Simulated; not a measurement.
# Li3Nb2: one candidate of a structure search, part 4 of 4

The task: take a trial cell of Li3Nb2 to zero force and stress.

DFT PBE, scalar-relativistic, plane waves, PAW. Earlier steps stand in the parts before.

## Step 6: Relaxation repeated from the relaxed cell

input.yaml reads:

```yaml
crystal:
  lattice:
    - [4.6101897627, 0.0, 0.0]
    - [0.0, 4.6101897627, 0.0]
    - [0.0, 0.0, 4.6101897627]
  atoms:
    - { symbol: Li, position: [0.5, 0.0, 0.0], spin: 0.13 }
    - { symbol: Li, position: [0.0, 0.5, 0.0], spin: 0.13 }
    - { symbol: Li, position: [0.0, 0.0, 0.5], spin: 0.13 }
    - { symbol: Nb, position: [0.0, 0.0, 0.0], spin: 1.84 }
    - { symbol: Nb, position: [0.5, 0.5, 0.5], spin: -2.1 }
basis:
  ecutwfc: 420
kpoints:
  mp_grid: { grid: [8, 8, 8] }
hamiltonian:
  xc: pbe
scf:
  occupations: { method: gaussian, width: 0.1 }
output:
  forces: true
  stress: true
  eigenvalues: true
  populations: true
magnetization:
  spin_polarized: true
relax:
  adjacent_minimum: "off"
  f_tol: 0.01
  max_steps: 80
  cell: { stress_tol: 0.05 }
```

Started as:

```console
> dft run input.yaml --threads 1 --pin off --max-ram 2048MiB --backend cpu --events-out ev --progress --plain --runs-dir out
```

Log:

```text
Warning: RAYON_NUM_THREADS=1 ignored (pool sized by the plan → 1); use --threads N
Engine: dft, aarch64-unknown-linux-gnu
Pseudopotentials: kind: paw
Pseudopotential: Li, paw, valence charge 3, recommended cutoff 420 eV (normal), Li.paw
Pseudopotential: Nb, paw, valence charge 13, recommended cutoff 420 eV (normal), Nb.paw
Functional definition: PBE
  parameter kappa = 0.804
  parameter beta = 0.06672455060314922
  exchange = pbe_x(kappa = kappa, mu = beta*pi^2/3)
  correlation = pbe_c(beta = beta)
Crystal: 5 atoms, lattice volume = 97.984 Å³
Basis set: ecut = 420 eV, 1935 PW (Γ), exchange–correlation on 64×64×64 points (8 copies of the dense FFT grid, shifted against one another)
Bands: 25, of which v1, the nominal top of the filled ones, is band 18 counted from 1 (17 counted from 0)
Symmetry: 48 space group operations
Space group: Pm-3m (ITA 221), of the structure as read, at distance tolerance 4.6e-5 Å
Magnetic group: BNS 221.92 (UNI 1594), of the structure as read, at distance tolerance 4.6e-5 Å
k-points: 35 of 512
Non-local potential: Li, projectors of the file, l = 0: 3, l = 1: 2, l = 2: 1
Non-local potential: Nb, projectors of the file, l = 0: 3, l = 1: 2, l = 2: 2, l = 3: 1
PAW form: soft (Blöchl's): semilocal exchange-correlation on the pseudo side does not see the compensation charge
PAW one-centre angular grid: Li, 110 points (default); XC on 64 Gauss nodes
PAW one-centre angular grid: Nb, 590 points (default); XC on 64 Gauss nodes
Initial density: superposition of atomic densities (chi_scale 0.1, normalization cell)
Starting moments: Σ|m| = 4.33 μB on 5 of 5 sites
Initial wavefunctions: pseudopotential atomic-orbital guess
Functional: x = pbe(κ = 0.804, μ = 0.2195149727645171), c = pbe(β = 0.06672455060314922)
SCF iter   1: F=—  HF=-9710.194232 eV  |F-HF|=—  |Δ(HF+E_count)|=         —  Δρ=4.22e-2 (↑2.48e-2 ↓4.22e-2)  dr2=1.06e1  dr2_m=2.04e-1  M=0.872 μB ∫|m|=3.889 μB  β_m=0.30  ethr=3.10e-3  ⟨swp⟩=5.2  Hψ=6831  notcnv=0
Mixer restart at iter 1: flushing history
preconditioner: auto → Kerker (q_TF=auto, 2.298 Å⁻¹)  [metal: Δε(μ)=0.016 eV  Ē_g=2.988 eV  σ=0.100 eV  W_gap=0.09  n_scr=18 (ndim 8)  ℏωp=13.5 eV  f_vac=0.000  D(μ)=3.00/eV (n_scr^D=18)]
spin=Collinear: Kerker preconditioning applied to the charge; magnetization (m = ρ↑ − ρ↓) channel mixes plain (no charge-response kernel on spin).
SCF iter   2: F=—  HF=-9710.659794 eV  |F-HF|=—  |Δ(HF+E_count)|=   4.66e-1  Δρ=2.88e-2 (↑1.92e-2 ↓2.88e-2)  dr2=5.43e0  dr2_m=1.06e-1  M=0.994 μB ∫|m|=4.043 μB  β_m=0.64  ethr=3.10e-3  ⟨swp⟩=2.7  Hψ=3256  notcnv=0  defer=109
SCF iter   3: F=—  HF=-9710.039930 eV  |F-HF|=—  |Δ(HF+E_count)|=   6.20e-1  Δρ=9.28e-3 (↑4.80e-3 ↓9.28e-3)  dr2=1.59e-1  dr2_m=1.28e-2  M=1.187 μB ∫|m|=4.530 μB  β_m=0.82  ethr=3.10e-3  ⟨swp⟩=3.0  Hψ=4060  notcnv=0  defer=109
SCF iter   4: F=—  HF=-9710.431170 eV  |F-HF|=—  |Δ(HF+E_count)|=         —  Δρ=9.35e-3 (↑8.18e-3 ↓9.35e-3)  dr2=1.45e-2  dr2_m=6.64e-2  M=1.048 μB ∫|m|=5.327 μB  β_m=0.82  ethr=4.55e-4  ⟨swp⟩=2.2  Hψ=3848  notcnv=0  defer=112
Mixer restart at iter 4: flushing history
SCF iter   5: F=—  HF=-9710.458930 eV  |F-HF|=—  |Δ(HF+E_count)|=   2.78e-2  Δρ=4.70e-3 (↑4.09e-3 ↓4.70e-3)  dr2=7.39e-3  dr2_m=1.64e-2  M=1.024 μB ∫|m|=5.640 μB  β_m=0.91  ethr=4.15e-5  ⟨swp⟩=2.1  Hψ=3165  notcnv=0  defer=112
SCF iter   6: F=—  HF=-9710.467325 eV  |F-HF|=—  |Δ(HF+E_count)|=   8.39e-3  Δρ=6.11e-4 (↑6.11e-4 ↓4.71e-4)  dr2=1.26e-3  dr2_m=1.14e-4  M=1.011 μB ∫|m|=5.921 μB  β_m=0.95  ethr=2.11e-5  ⟨swp⟩=2.1  Hψ=3399  notcnv=0  defer=114
SCF iter   7: F=—  HF=-9710.468186 eV  |F-HF|=—  |Δ(HF+E_count)|=   8.61e-4  Δρ=2.30e-4 (↑2.30e-4 ↓2.14e-4)  dr2=6.00e-5  dr2_m=3.10e-5  M=1.011 μB ∫|m|=5.935 μB  β_m=0.98  ethr=3.59e-6  ⟨swp⟩=2.0  Hψ=2504  notcnv=0  defer=114
SCF iter   8: F=—  HF=-9710.468556 eV  |F-HF|=—  |Δ(HF+E_count)|=   3.70e-4  Δρ=1.29e-4 (↑6.78e-5 ↓1.29e-4)  dr2=7.73e-5  dr2_m=3.01e-6  M=1.010 μB ∫|m|=5.947 μB  β_m=0.99  ethr=1.71e-7  ⟨swp⟩=2.1  Hψ=2650  notcnv=0  defer=114
SCF iter   9: F=—  HF=-9710.468578 eV  |F-HF|=—  |Δ(HF+E_count)|=   2.19e-5  Δρ=4.59e-5 (↑2.14e-5 ↓4.59e-5)  dr2=6.62e-6  dr2_m=5.27e-7  M=1.010 μB ∫|m|=5.948 μB  β_m=0.99  ethr=1.71e-7  ⟨swp⟩=2.0  Hψ=2187  notcnv=0  defer=114
SCF iter  10: F=—  HF=-9710.468578 eV  |F-HF|=—  |Δ(HF+E_count)|=   3.57e-7  Δρ=1.09e-5 (↑1.09e-5 ↓9.70e-6)  dr2=1.00e-6  dr2_m=1.48e-8  M=1.010 μB ∫|m|=5.950 μB  β_m=1.00  ethr=1.89e-8  ⟨swp⟩=2.0  Hψ=2167  notcnv=0  defer=114
SCF iter  11: F=—  HF=-9710.468578 eV  |F-HF|=—  |Δ(HF+E_count)|=   1.34e-7  Δρ=2.21e-6 (↑1.29e-6 ↓2.21e-6)  dr2=1.50e-8  dr2_m=1.04e-9  M=1.010 μB ∫|m|=5.950 μB  β_m=1.00  ethr=2.86e-9  ⟨swp⟩=2.0  Hψ=2141  notcnv=0  defer=114
SCF iter  12: F=-9710.468578 eV  HF=-9710.468578 eV  |F-HF|=6.51e-9  |Δ(HF+E_count)|=   6.08e-9  Δρ=9.19e-7 (↑9.19e-7 ↓6.44e-7)  dr2=7.43e-9  dr2_m=6.99e-11  M=1.010 μB ∫|m|=5.950 μB  ethr=4.30e-11  ⟨swp⟩=7.1  Hψ=6306  notcnv=0
SCF 1 converged in 12 iterations: F = -9710.468578 eV  dr2 = 7.43e-9
relax step   1: F+E_penalty+E_count = -9710.46857817 eV  Δ(F+E_penalty+E_count) = +0.000e0 eV  max|allowed force component| = 3.978e-29 eV/Å  Δτ_max = 0.0000 Å  P = +0.025 GPa  Ω = 97.984 Å³  (12 SCF iters, dr2 threshold 1.00e-7 eV, accepted)
Initial density: handed on by an earlier stage of this run
Starting moments: Σ|m| = 4.33 μB on 5 of 5 sites; this step starts from the density that it was given
Initial wavefunctions: pseudopotential atomic-orbital guess (no wavefunctions were taken with the density)
iter 1 solved again at ethr=3.53e-8 eV; its pass at ethr=3.10e-3 eV (dr2=1.24e-5 eV) is discarded
SCF iter   1: F=—  HF=-9710.468578 eV  |F-HF|=—  |Δ(HF+E_count)|=         —  Δρ=4.08e-7 (↑4.08e-7 ↓2.64e-7)  dr2=7.76e-10  dr2_m=3.61e-11  M=1.010 μB ∫|m|=5.950 μB  β_m=0.65  ethr=3.53e-8  ⟨swp⟩=3.8  Hψ=11891  notcnv=0
eigensolver tolerance schedule: the retry pair's looser diagonalisation over-reported the residual by 15915.98 of it (diagonalisation noise at 0.22 of the residual, at the tolerance the schedule requests for it); recorded, not acted on — ethr = c·dr2/N_el stays at c = 1.0e-1
preconditioner: auto → none  [metal: Δε(μ)=0.018 eV  Ē_g=3.059 eV  σ=0.100 eV  W_gap=0.10  n_scr=6 (ndim 8)  ℏωp=13.5 eV  f_vac=0.000  D(μ)=2.19/eV (n_scr^D=18)]
SCF iter   2: F=—  HF=-9710.468578 eV  |F-HF|=—  |Δ(HF+E_count)|=   1.48e-7  Δρ=4.52e-7 (↑2.33e-7 ↓4.52e-7)  dr2=4.20e-10  dr2_m=6.03e-11  M=1.010 μB ∫|m|=5.950 μB  β_m=0.37  ethr=2.22e-12  ⟨swp⟩=2.7  Hψ=3365  notcnv=0
SCF iter   3: F=—  HF=-9710.468578 eV  |F-HF|=—  |Δ(HF+E_count)|=  1.31e-10  Δρ=2.47e-7 (↑2.36e-7 ↓2.47e-7)  dr2=5.38e-11  dr2_m=3.91e-11  M=1.010 μB ∫|m|=5.950 μB  β_m=0.69  ethr=1.20e-12  ⟨swp⟩=2.0  Hψ=2231  notcnv=0
SCF iter   4: F=—  HF=-9710.468578 eV  |F-HF|=—  |Δ(HF+E_count)|=  2.40e-10  Δρ=1.32e-7 (↑1.32e-7 ↓1.22e-7)  dr2=9.67e-12  dr2_m=1.15e-11  M=1.010 μB ∫|m|=5.950 μB  β_m=0.71  ethr=1.00e-12  ⟨swp⟩=2.2  Hψ=2397  notcnv=0
SCF iter   5: F=-9710.468578 eV  HF=-9710.468578 eV  |F-HF|=2.36e-11  |Δ(HF+E_count)|=  2.73e-11  Δρ=1.22e-7 (↑1.22e-7 ↓4.48e-8)  dr2=3.81e-11  dr2_m=5.13e-12  M=1.010 μB ∫|m|=5.950 μB  ethr=1.00e-12  ⟨swp⟩=2.0  Hψ=5014  notcnv=0
SCF 2 converged in 5 iterations: F = -9710.468578 eV  dr2 = 3.81e-11
relax step   2: F+E_penalty+E_count = -9710.46857817 eV  Δ(F+E_penalty+E_count) = -6.232e-9 eV  max|allowed force component| = 7.859e-30 eV/Å  Δτ_max = 0.0000 Å  P = +0.025 GPa  Ω = 97.984 Å³  stress off target by 2.46e-2 GPa  SCF on the basis re-selected at this cell (its energy is not comparable with the rows above)  (5 SCF iters)
basis re-selected at this cell: Δ(F+E_penalty+E_count) = -6.232e-9 eV, ΔP = -0.000 GPa vs the last step (what re-selecting the basis moved, of the pressure what is left beyond the Pulay correction that the steps carried, after the strain that the cell walked since its last selection, with what the two solves' SCF thresholds leave and, on support functions, any second-order correction that the steps lacked; it is no measure of the basis error at this ecutwfc). This SCF's stress stands 2.46e-2 GPa from its target on what of the cell is left free (relax.cell.stress_tol is 5.00e-2 GPa) and its largest allowed force component is 7.86e-30 eV/Å (relax.f_tol is 1.00e-2 eV/Å): within both
SCF converged after 5 iterations
Magnetization: 1.0104 μB (18.0052 up, 16.9948 down)
Absolute magnetization: 5.9499 μB (∫|ρ↑−ρ↓|, with the PAW one-centre terms)
Spin contamination: 1.9820 ħ² per cell (⟨S²⟩ above its minimum at these occupations)
Per-site moments (μB) at R_I (Å): [(0.11823680930798514, 0.9508516385568749), (0.11823680930798589, 0.9508516385568749), (0.11823680930798589, 0.9508516385568749), (1.6731528882077897, 0.9508516385568749), (-1.9060629438531067, 1.344707283051813)]
Free energy (F): -9710.468578 eV
Harris-Foulkes:  -9710.468578 eV  (|F-HF|=2.36e-11)
Internal energy: -9710.457653 eV  (E = F + TS)
E sigma→0 (E₀):  -9710.463116 eV
Entropy (-TS):   -0.010925 eV (-2.185 meV/atom)
Fermi energy:    6.697839 eV
--- Per-component energies (eV) ---
  E_band       = -643.726918
  E_kinetic    = 849.996807
  E_local      = -2636.718007  (includes V_loc(G=0)·N_el)
  E_nonlocal   = 149.372236
  E_hartree    = 854.204073
  E_xc         = -377.056424
  E_vxc        = -459.051890  (∫ρ·V_xc dr)
  E_paw        = -6212.546298  (= ΣΔE_a)
  E_vpaw       = -255.734431  (= ΣTr[D̂ρ^β])
  E_aug_tail   = 0.000068  (compensation charges beyond the density's cutoff)
  E_ewald      = -2337.710108
  E_smearing   = -0.010925  (= −TS)
  E_closure    = 0.000000  (closes the sum)
  Σ components = -9710.468578   (vs F -9710.468578, Δ=0.00e0)
--- Forces (eV/Å), atoms counted from 1 ---
  atom   1  Li     0.00000000    -0.00000000     0.00000000
  atom   2  Li     0.00000000    -0.00000000     0.00000000
  atom   3  Li     0.00000000     0.00000000    -0.00000000
  atom   4  Nb    -0.00000000    -0.00000000     0.00000000
  atom   5  Nb     0.00000000     0.00000000     0.00000000
  max |Σ_I F_I| component: 1.33e-29 eV/Å
--- Stress (GPa, compression-positive) ---
        0.024569       0.000000       0.000000
        0.000000       0.024569      -0.000000
        0.000000      -0.000000       0.024569
  P = ⅓ Tr σ = 0.0246 GPa (0.246 kbar)
--- Band table (eV; the first three rows and the last of 70) ---
  k-point 0 ↑: bands = ["-48.2140", "-48.0444", "-38.9597", "-38.9597", "-38.9577", "-24.5216", "-24.5216", "-24.5216", "-23.9403", "-23.9403", "-23.9403", "2.6477", "5.6544", "5.6544", "6.4316", "6.4316", "6.4316", "7.7965", "7.7965", "8.0822", "8.0822", "8.0822", "8.6544", "8.6544", "8.6544"]
  k-point 1 ↑: bands = ["-48.2138", "-48.0444", "-38.9606", "-38.9597", "-38.9580", "-24.5215", "-24.5215", "-24.5175", "-23.9409", "-23.9403", "-23.9403", "2.7534", "5.6340", "5.7009", "6.3473", "6.3473", "6.4639", "7.3128", "7.6913", "7.7545", "7.7545", "8.1350", "8.6046", "9.1553", "9.1553"]
  k-point 2 ↑: bands = ["-48.2132", "-48.0443", "-38.9634", "-38.9597", "-38.9583", "-24.5212", "-24.5212", "-24.5076", "-23.9425", "-23.9403", "-23.9403", "3.0674", "5.5311", "5.8328", "6.1604", "6.1604", "6.4213", "6.5481", "7.4039", "7.4039", "7.4258", "8.2445", "8.4784", "9.9803", "9.9803"]
  k-point 34 ↓: bands = ["-49.1803", "-46.7247", "-38.8629", "-38.8629", "-38.8629", "-25.2454", "-25.2454", "-25.2454", "-22.7795", "-22.7795", "-22.7795", "5.5212", "5.5212", "5.5212", "5.6791", "5.6791", "5.6791", "7.2423", "7.2423", "7.2600", "7.8584", "8.1055", "8.1055", "11.2025", "11.2025"]
--- Relaxed structure (1 steps of the walk, 1 accepted, 1 SCFs on fresh bases) ---
  F+E_penalty+E_count = -9710.46857817 eV   max|allowed force component| = 7.859e-30 eV/Å   (the final SCF, on the basis selected at the relaxed cell)
  cell:  # Å, volume = 97.9843 Å³
    - [4.6101897627, 0.0, 0.0]
    - [0.0, 4.6101897627, 0.0]
    - [0.0, 0.0, 4.6101897627]
  atoms:
    - { symbol: Li, position: [0.5, 0.0, 0.0] }
    - { symbol: Li, position: [0.0, 0.5, 0.0] }
    - { symbol: Li, position: [0.0, 0.0, 0.5] }
    - { symbol: Nb, position: [0.0, 0.0, 0.0] }
    - { symbol: Nb, position: [0.5, 0.5, 0.5] }
--- Löwdin populations: 5 sites ---
  site symbol       q [e]    m [muB]
     0     Li      2.6553     0.0216
     1     Li      2.6553     0.0216
     2     Li      2.6553     0.0216
     3     Nb     13.7660     3.5954
     4     Nb     12.9073    -2.6389
  spilling = 0.010306 (of n_electrons = 35.000000)
```

Wall time 23 s (1 thread of Arm Neoverse V1, shared host); peak memory 0.45 GiB.

The steps of the relaxation:

| step | E - E(step 1) (eV/cell) | largest force component (eV/Å) | pressure (GPa) | volume (Å³) |
| --- | --- | --- | --- | --- |
| 1 | 0.0000 | 0.0000 | 0.02 | 97.98 |
| 2 | 0.0000 | 0.0000 | 0.02 | 97.98 |

Step 1 is the start. Step 2 repeats the geometry before it on a plane-wave basis chosen anew for that cell, so its energy need not be comparable with the rows above.

|  | before | after | change |
| --- | --- | --- | --- |
| a (Å) | 4.610 | 4.610 | 0.0 % |
| b (Å) | 4.610 | 4.610 | 0.0 % |
| c (Å) | 4.610 | 4.610 | 0.0 % |
| volume (Å³/atom) | 19.60 | 19.60 | 0.0 % |
| shortest distance (Å) | 2.305 | 2.305 | 0.0 % |
| space group (0.01 Å) | Pm-3m | Pm-3m | same |

The run keeps the 48 symmetry operations of the start, so it could not have lowered the symmetry.

Per atom:

```tsv
atom	moment in the atom's sphere (μB)	Löwdin electrons
Li1	0.12	2.66
Li2	0.12	2.66
Li3	0.12	2.66
Nb4	1.67	13.77
Nb5	-1.91	12.91
```

The Löwdin counts miss 0.36 of the 35 electrons, which the atomic orbitals do not span, so they are no charges.

## Step 7: Outcome

The summary covers parts 1 to 4. Changes of volume or cell count from the first structure of part 1.

| quantity | value |
| --- | --- |
| symmetry at the end (tolerance 0.05 Å) | space group Pm-3m (No. 221) |
| conventional cell | a = 4.610 Å, b = 4.610 Å, c = 4.610 Å, α = 90.00°, β = 90.00°, γ = 90.00° |
| volume | 19.60 Å³/atom |
| energy over the elements | +1.63 eV/atom |
| gap on the mesh | none (metal) |
| total moment | 1.01 μB/cell |

In words: The space group Pm-3m (No. 221) is kept, and the volume per atom grows by 45.8 % from the first guess. With a positive formation energy it can't be a ground state. No finished test with a distortion of lower symmetry is shown, so the end may be a saddle point. Other magnetic orders were not searched.
